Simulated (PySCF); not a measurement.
# CH5AlF3NS: core binding energies at several levels of theory, part 3 of 4

PySCF 2.14.0. Atoms count from 0.

**7. Core holes by ΔSCF: HF, X2C**

What the job is given:

```
{"job": {"kind": "xps", "xc": "HF"}, "charge": 0, "multiplicity": 1}
N      2.191538     0.387915    -0.236586
Al     0.458632    -0.718012    -0.067277
S     -0.775325     1.156469     0.371369
C     -2.316572     0.278130     0.654248
F     -2.768991     0.418341     1.896402
F     -3.284328     0.676234    -0.164679
F     -2.153824    -1.052615     0.449418
H      2.371608     0.919490     0.617806
H      2.144249     1.056916    -1.007805
H      3.004377    -0.208956    -0.400348
H      0.341186    -1.309998    -1.540867
H      0.826489    -1.631873     1.183633
```

With the program's defaults for keys left out, this is: delta-SCF UKS HF, pcX-2 on the ionised atom, pcseg-1 elsewhere, spin-free X2C.

Log:

```text
ground state, core basis on atom 0 (N), 162 functions
  cycle   1  E = -1034.37731248  |g| = 9.55e-01
  cycle   2  E = -1034.52691227  |g| = 5.94e-01
  cycle   3  E = -1034.59113400  |g| = 6.76e-02
  cycle   4  E = -1034.59309772  |g| = 2.15e-02
  cycle   5  E = -1034.59326830  |g| = 5.76e-03
  cycle   6  E = -1034.59328575  |g| = 1.40e-03
  cycle   7  E = -1034.59328721  |g| = 3.69e-04
  E(ground) = -1034.59328721 Eh
hole in N 1s of atom 0
  cycle   1  E = -1018.92372998  |g| = 1.83e+00
  cycle   2  E = -1019.35948592  |g| = 9.43e-01
  cycle   3  E = -1019.58821988  |g| = 1.01e-01
  cycle   4  E = -1019.59166345  |g| = 2.07e-02
  cycle   5  E = -1019.59216651  |g| = 1.15e-02
  cycle   6  E = -1019.59236255  |g| = 5.43e-03
  cycle   7  E = -1019.59240138  |g| = 1.68e-03
  cycle   8  E = -1019.59240542  |g| = 4.80e-04
  E(ion) = -1019.59240542 Eh   <S^2> = 0.7752   hole on atom = 1.000   binding energy = 408.195 eV
ground state, core basis on atom 1 (Al), 173 functions
  cycle   1  E = -1034.62784506  |g| = 6.54e-02
  cycle   2  E = -1034.62808513  |g| = 9.90e-03
  cycle   3  E = -1034.62810240  |g| = 4.52e-03
  cycle   4  E = -1034.62810692  |g| = 5.89e-04
  cycle   5  E = -1034.62810711  |g| = 1.46e-04
  E(ground) = -1034.62810711 Eh
hole in Al 1s of atom 1
  cycle   1  E = -976.03738804  |g| = 3.96e+00
  cycle   2  E = -976.94315039  |g| = 9.67e-01
  cycle   3  E = -977.03141685  |g| = 7.41e-02
  cycle   4  E = -977.03322252  |g| = 2.06e-02
  cycle   5  E = -977.03344839  |g| = 6.04e-03
  cycle   6  E = -977.03348463  |g| = 2.90e-03
  cycle   7  E = -977.03349609  |g| = 1.46e-03
  cycle   8  E = -977.03350247  |g| = 6.38e-04
  cycle   9  E = -977.03350394  |g| = 2.87e-04
  E(ion) = -977.03350394 Eh   <S^2> = 0.7545   hole on atom = 1.000   binding energy = 1567.229 eV
hole in Al 2p of atom 1
  cycle   1  E = -1031.43057547  |g| = 1.07e+00
  cycle   2  E = -1031.68019524  |g| = 3.44e-01
  cycle   3  E = -1031.70240339  |g| = 3.19e-02
  cycle   4  E = -1031.70297190  |g| = 1.34e-02
  cycle   5  E = -1031.70309871  |g| = 5.09e-03
  cycle   6  E = -1031.70313483  |g| = 2.77e-03
  cycle   7  E = -1031.70314952  |g| = 1.36e-03
  cycle   8  E = -1031.70315499  |g| = 5.30e-04
  cycle   9  E = -1031.70315588  |g| = 2.37e-04
  E(ion) = -1031.70315588 Eh   <S^2> = 0.7555   hole on atom = 1.003   binding energy = 79.592 eV
  2p3/2 = 79.423 eV   2p1/2 = 79.825 eV
ground state, core basis on atom 2 (S), 173 functions
  cycle   1  E = -1034.72046258  |g| = 9.89e-02
  cycle   2  E = -1034.72070418  |g| = 8.39e-03
  cycle   3  E = -1034.72071590  |g| = 2.98e-03
  cycle   4  E = -1034.72071791  |g| = 1.05e-03
  cycle   5  E = -1034.72071835  |g| = 3.69e-04
  E(ground) = -1034.72071835 Eh
hole in S 1s of atom 2
  cycle   1  E = -942.49367393  |g| = 5.05e+00
  cycle   2  E = -943.53627510  |g| = 1.13e+00
  cycle   3  E = -943.66472954  |g| = 1.27e-01
  cycle   4  E = -943.66869738  |g| = 2.94e-02
  cycle   5  E = -943.66900275  |g| = 6.17e-03
  cycle   6  E = -943.66902924  |g| = 2.70e-03
  cycle   7  E = -943.66903819  |g| = 1.51e-03
  cycle   8  E = -943.66904267  |g| = 8.37e-04
  cycle   9  E = -943.66904477  |g| = 3.73e-04
  E(ion) = -943.66904477 Eh   <S^2> = 0.7538   hole on atom = 1.000   binding energy = 2477.642 eV
hole in S 2p of atom 2
  cycle   1  E = -1028.09712063  |g| = 1.49e+00
  cycle   2  E = -1028.46382268  |g| = 5.28e-01
  cycle   3  E = -1028.51500906  |g| = 4.19e-02
  cycle   4  E = -1028.51587038  |g| = 2.05e-02
  cycle   5  E = -1028.51614551  |g| = 9.28e-03
  cycle   6  E = -1028.51631471  |g| = 5.70e-03
  cycle   7  E = -1028.51639845  |g| = 2.81e-03
  cycle   8  E = -1028.51642276  |g| = 9.43e-04
  cycle   9  E = -1028.51642506  |g| = 2.77e-04
  E(ion) = -1028.51642506 Eh   <S^2> = 0.7698   hole on atom = 1.001   binding energy = 168.827 eV
  2p3/2 = 168.408 eV   2p1/2 = 169.592 eV
ground state, core basis on atom 3 (C), 162 functions
  cycle   1  E = -1034.60043832  |g| = 4.50e-02
  cycle   2  E = -1034.60070462  |g| = 1.41e-02
  cycle   3  E = -1034.60073586  |g| = 5.59e-03
  cycle   4  E = -1034.60074243  |g| = 8.14e-04
  cycle   5  E = -1034.60074269  |g| = 3.26e-04
  E(ground) = -1034.60074269 Eh
hole in C 1s of atom 3
  cycle   1  E = -1023.07320650  |g| = 1.48e+00
  cycle   2  E = -1023.27377162  |g| = 1.04e+00
  cycle   3  E = -1023.59939862  |g| = 1.97e-01
  cycle   4  E = -1023.61500747  |g| = 4.71e-02
  cycle   5  E = -1023.61663394  |g| = 2.40e-02
  cycle   6  E = -1023.61756105  |g| = 1.53e-02
  cycle   7  E = -1023.61821118  |g| = 8.59e-03
  cycle   8  E = -1023.61846437  |g| = 3.36e-03
  cycle   9  E = -1023.61849064  |g| = 1.36e-03
  cycle  10  E = -1023.61849375  |g| = 5.76e-04
  cycle  11  E = -1023.61849444  |g| = 2.80e-04
  E(ion) = -1023.61849444 Eh   <S^2> = 0.8204   hole on atom = 1.000   binding energy = 298.842 eV
ground state, core basis on atom 4 (F), 162 functions
  cycle   1  E = -1034.63834784  |g| = 4.10e-02
  cycle   2  E = -1034.63846495  |g| = 9.68e-03
  cycle   3  E = -1034.63847711  |g| = 5.03e-03
  cycle   4  E = -1034.63848078  |g| = 6.88e-04
  cycle   5  E = -1034.63848104  |g| = 1.82e-04
  E(ground) = -1034.63848104 Eh
hole in F 1s of atom 4
  cycle   1  E = -1008.28426134  |g| = 2.56e+00
  cycle   2  E = -1008.94135525  |g| = 1.17e+00
  cycle   3  E = -1009.16872866  |g| = 9.61e-02
  cycle   4  E = -1009.17114856  |g| = 3.14e-02
  cycle   5  E = -1009.17152770  |g| = 1.28e-02
  cycle   6  E = -1009.17164683  |g| = 3.65e-03
  cycle   7  E = -1009.17166007  |g| = 1.16e-03
  cycle   8  E = -1009.17166197  |g| = 5.60e-04
  cycle   9  E = -1009.17166267  |g| = 2.91e-04
  E(ion) = -1009.17166267 Eh   <S^2> = 0.7618   hole on atom = 1.000   binding energy = 692.987 eV
```

It took 84 s on 1 thread of Arm Neoverse N1, shared host; peak memory 0.68 GiB.

Binding energies by hole, beside the orbital energy of the ground state; the difference holds orbital relaxation and, for a density functional, its self-interaction error:

```
       hole  stands for                       environment  ΔSCF (eV; 2p as the shell's mean)  −ε (eV)   ⟨S²⟩
  N1s on N0          N0  donor nitrogen of a Lewis adduct                             408.19    426.4  0.775
Al1s on Al1         Al1     aluminium bonded to N, S, 2 H                            1567.23   1594.3  0.755
Al2p on Al1         Al1     aluminium bonded to N, S, 2 H                              79.56     87.0  0.756
  S1s on S2          S2            sulfur bonded to C, Al                            2477.64   2509.6  0.754
  S2p on S2          S2            sulfur bonded to C, Al                             168.80    180.2  0.770
  C1s on C3          C3                        CF3 carbon                             298.84    313.7  0.820
  F1s on F4  F4, F5, F6         fluorine of an SCF3 group                             692.99    717.1  0.762
```

Each hole run stands for the others of its class of like atoms.

With the spin-orbit splitting: Al1 2p3/2 79.42, 2p1/2 79.82 eV; S2 2p3/2 168.41, 2p1/2 169.59 eV. The table gives each 2p level as the mean over the whole 2p shell (two parts 2p3/2, one part 2p1/2), which differs a little from the single hole in the log.

**8. Core-electron binding energies: SCAN, X2C**

Settings changed since step 7:

```diff
@@ -1,2 +1,2 @@
-{"job": {"kind": "xps", "xc": "HF"}, "charge": 0, "multiplicity": 1}
+{"job": {"kind": "xps", "basis": "pcX-1"}, "charge": 0, "multiplicity": 1}
 N      2.191538     0.387915    -0.236586
```

With the program's defaults for keys left out, this is: delta-SCF UKS SCAN, pcX-1 on the ionised atom, pcseg-1 elsewhere, spin-free X2C.

Log:

```text
ground state, core basis on atom 0 (N), 141 functions
  cycle   1  E = -1037.41431993  |g| = 8.37e-01
  cycle   2  E = -1037.19311502  |g| = 1.42e+00
  cycle   3  E = -1037.54631809  |g| = 1.04e-01
  cycle   4  E = -1037.54913868  |g| = 3.93e-02
  cycle   5  E = -1037.54955183  |g| = 8.02e-03
  cycle   6  E = -1037.54956660  |g| = 3.64e-03
  cycle   7  E = -1037.54956970  |g| = 1.32e-03
  cycle   8  E = -1037.54957152  |g| = 4.45e-04
  E(ground) = -1037.58980104 Eh
hole in N 1s of atom 0
  cycle   1  E = -1021.87054863  |g| = 1.84e+00
  cycle   2  E = -1016.02647273  |g| = 3.07e+00
  cycle   3  E = -1022.19276688  |g| = 7.10e-01
  cycle   4  E = -1022.46242902  |g| = 3.75e-01
  cycle   5  E = -1022.52764202  |g| = 1.92e-01
  cycle   6  E = -1022.54135191  |g| = 5.25e-02
  cycle   7  E = -1022.54223435  |g| = 1.42e-02
  cycle   8  E = -1022.54233331  |g| = 5.94e-03
  cycle   9  E = -1022.54235143  |g| = 2.03e-03
  cycle  10  E = -1022.54235499  |g| = 1.02e-03
  cycle  11  E = -1022.54235449  |g| = 3.29e-04
  E(ion) = -1022.58350439 Eh   <S^2> = 0.7637   hole on atom = 1.000   binding energy = 408.342 eV
ground state, core basis on atom 1 (Al), 153 functions
  cycle   1  E = -1037.62394220  |g| = 1.59e-01
  cycle   2  E = -1037.62366831  |g| = 6.60e-02
  cycle   3  E = -1037.62380846  |g| = 5.21e-02
  cycle   4  E = -1037.62439051  |g| = 8.44e-03
  cycle   5  E = -1037.62439944  |g| = 1.42e-03
  cycle   6  E = -1037.62440094  |g| = 1.66e-04
  E(ground) = -1037.62888795 Eh
hole in Al 1s of atom 1
  cycle   1  E = -979.04112249  |g| = 3.97e+00
  cycle   2  E = -979.29156139  |g| = 1.95e+00
  cycle   3  E = -979.78167398  |g| = 6.29e-01
  cycle   4  E = -979.97883903  |g| = 3.32e-01
  cycle   5  E = -980.04299235  |g| = 1.17e-01
  cycle   6  E = -980.04779458  |g| = 3.82e-02
  cycle   7  E = -980.04826506  |g| = 9.37e-03
  cycle   8  E = -980.04831295  |g| = 4.27e-03
  cycle   9  E = -980.04832128  |g| = 1.64e-03
  cycle  10  E = -980.04832279  |g| = 3.42e-04
  E(ion) = -980.05837973 Eh   <S^2> = 0.7521   hole on atom = 1.000   binding energy = 1566.573 eV
hole in Al 2p of atom 1
  cycle   1  E = -1034.37842468  |g| = 1.07e+00
  cycle   2  E = -1034.32405164  |g| = 9.26e-01
  cycle   3  E = -1034.61003036  |g| = 2.70e-01
  cycle   4  E = -1034.65513700  |g| = 9.67e-02
  cycle   5  E = -1034.65870673  |g| = 5.78e-02
  cycle   6  E = -1034.65992296  |g| = 1.01e-02
  cycle   7  E = -1034.65995704  |g| = 4.07e-03
  cycle   8  E = -1034.65996663  |g| = 1.83e-03
  cycle   9  E = -1034.65996689  |g| = 3.13e-04
  E(ion) = -1034.67304610 Eh   <S^2> = 0.7512   hole on atom = 1.003   binding energy = 80.433 eV
  2p3/2 = 80.085 eV   2p1/2 = 80.578 eV
ground state, core basis on atom 2 (S), 153 functions
  cycle   1  E = -1037.69346700  |g| = 2.60e-01
  cycle   2  E = -1037.69349061  |g| = 3.48e-02
  cycle   3  E = -1037.69330042  |g| = 4.44e-02
  cycle   4  E = -1037.69385664  |g| = 6.38e-03
  cycle   5  E = -1037.69386020  |g| = 3.84e-03
  cycle   6  E = -1037.69386366  |g| = 4.88e-04
  E(ground) = -1037.72078816 Eh
hole in S 1s of atom 2
  cycle   1  E = -945.47384076  |g| = 5.08e+00
  cycle   2  E = -944.45109364  |g| = 2.36e+00
  cycle   3  E = -938.92762906  |g| = 2.65e+00
  cycle   4  E = -946.63837312  |g| = 3.08e-01
  cycle   5  E = -946.62257592  |g| = 3.71e-01
  cycle   6  E = -946.68614903  |g| = 5.90e-02
  cycle   7  E = -946.68726078  |g| = 3.55e-02
  cycle   8  E = -946.68767238  |g| = 1.35e-02
  cycle   9  E = -946.68772743  |g| = 5.11e-03
  cycle  10  E = -946.68773879  |g| = 1.20e-03
  cycle  11  E = -946.68774013  |g| = 4.62e-04
  E(ion) = -946.70933468 Eh   <S^2> = 0.7515   hole on atom = 1.000   binding energy = 2476.548 eV
hole in S 2p of atom 2
  cycle   1  E = -1031.02086667  |g| = 1.51e+00
  cycle   2  E = -1029.68150497  |g| = 1.59e+00
  cycle   3  E = -1031.10369214  |g| = 7.64e-01
  cycle   4  E = -1031.43195626  |g| = 1.97e-01
  cycle   5  E = -1031.45165602  |g| = 1.43e-01
  cycle   6  E = -1031.45880025  |g| = 2.47e-02
  cycle   7  E = -1031.45903292  |g| = 1.08e-02
  cycle   8  E = -1031.45908249  |g| = 4.30e-03
  cycle   9  E = -1031.45908960  |g| = 1.80e-03
  cycle  10  E = -1031.45909154  |g| = 8.44e-04
  cycle  11  E = -1031.45909302  |g| = 3.91e-04
  E(ion) = -1031.49469364 Eh   <S^2> = 0.7549   hole on atom = 1.001   binding energy = 169.421 eV
  2p3/2 = 168.798 eV   2p1/2 = 170.044 eV
ground state, core basis on atom 3 (C), 141 functions
  cycle   1  E = -1037.54612191  |g| = 4.63e-02
  cycle   2  E = -1037.54553982  |g| = 6.55e-02
  cycle   3  E = -1037.54656586  |g| = 8.41e-03
  cycle   4  E = -1037.54658011  |g| = 3.58e-03
  cycle   5  E = -1037.54658395  |g| = 1.07e-03
  cycle   6  E = -1037.54658359  |g| = 1.72e-04
  E(ground) = -1037.58643941 Eh
hole in C 1s of atom 3
  cycle   1  E = -1026.03630184  |g| = 1.50e+00
  cycle   2  E = -1015.88267237  |g| = 4.11e+00
  cycle   3  E = -1026.16996022  |g| = 9.67e-01
  cycle   4  E = -1026.42679138  |g| = 6.77e-01
  cycle   5  E = -1026.57788156  |g| = 1.27e-01
  cycle   6  E = -1026.58451229  |g| = 3.58e-02
  cycle   7  E = -1026.58527111  |g| = 1.12e-02
  cycle   8  E = -1026.58534049  |g| = 5.45e-03
  cycle   9  E = -1026.58535678  |g| = 2.47e-03
  cycle  10  E = -1026.58535844  |g| = 1.63e-03
  cycle  11  E = -1026.58536012  |g| = 7.51e-04
  cycle  12  E = -1026.58536157  |g| = 2.61e-04
  E(ion) = -1026.63030649 Eh   <S^2> = 0.7757   hole on atom = 1.000   binding energy = 298.132 eV
ground state, core basis on atom 4 (F), 141 functions
  cycle   1  E = -1037.54614529  |g| = 4.69e-02
  cycle   2  E = -1037.54573867  |g| = 5.80e-02
  cycle   3  E = -1037.54642169  |g| = 1.20e-02
  cycle   4  E = -1037.54644848  |g| = 2.84e-03
  cycle   5  E = -1037.54645036  |g| = 6.23e-04
  cycle   6  E = -1037.54644826  |g| = 1.19e-04
  E(ground) = -1037.59028338 Eh
hole in F 1s of atom 4
  cycle   1  E = -1011.16953249  |g| = 2.57e+00
  cycle   2  E = -1009.45059548  |g| = 2.60e+00
  cycle   3  E = -1011.44034843  |g| = 1.03e+00
  cycle   4  E = -1011.97947528  |g| = 3.96e-01
  cycle   5  E = -1012.03611655  |g| = 1.40e-01
  cycle   6  E = -1012.04328805  |g| = 5.44e-02
  cycle   7  E = -1012.04429428  |g| = 1.22e-02
  cycle   8  E = -1012.04436423  |g| = 4.32e-03
  cycle   9  E = -1012.04437418  |g| = 1.15e-03
  cycle  10  E = -1012.04437471  |g| = 4.48e-04
  E(ion) = -1012.09552952 Eh   <S^2> = 0.7569   hole on atom = 1.000   binding energy = 693.748 eV
```

It took 68 s on 1 thread of Arm Neoverse N1, shared host; peak memory 0.47 GiB.

The holes in one table. −ε is the ground-state orbital energy:

```
       hole  stands for                       environment  ΔSCF (eV; 2p as the shell's mean)  −ε (eV)   ⟨S²⟩
  N1s on N0          N0  donor nitrogen of a Lewis adduct                             408.34    388.5  0.764
Al1s on Al1         Al1     aluminium bonded to N, S, 2 H                            1566.57   1518.1  0.752
Al2p on Al1         Al1     aluminium bonded to N, S, 2 H                              80.25     70.6  0.751
  S1s on S2          S2            sulfur bonded to C, Al                            2476.55   2414.4  0.751
  S2p on S2          S2            sulfur bonded to C, Al                             169.21    157.7  0.755
  C1s on C3          C3                        CF3 carbon                             298.13    280.8  0.776
  F1s on F4  F4, F5, F6         fluorine of an SCF3 group                             693.75    667.2  0.757
```

Each hole run stands for the others of its class of like atoms.

With the spin-orbit splitting: Al1 2p3/2 80.08, 2p1/2 80.58 eV; S2 2p3/2 168.80, 2p1/2 170.04 eV. The table gives each 2p level as the mean over the whole 2p shell (two parts 2p3/2, one part 2p1/2), which differs a little from the single hole in the log.

(Continued in part 4 of 4.)
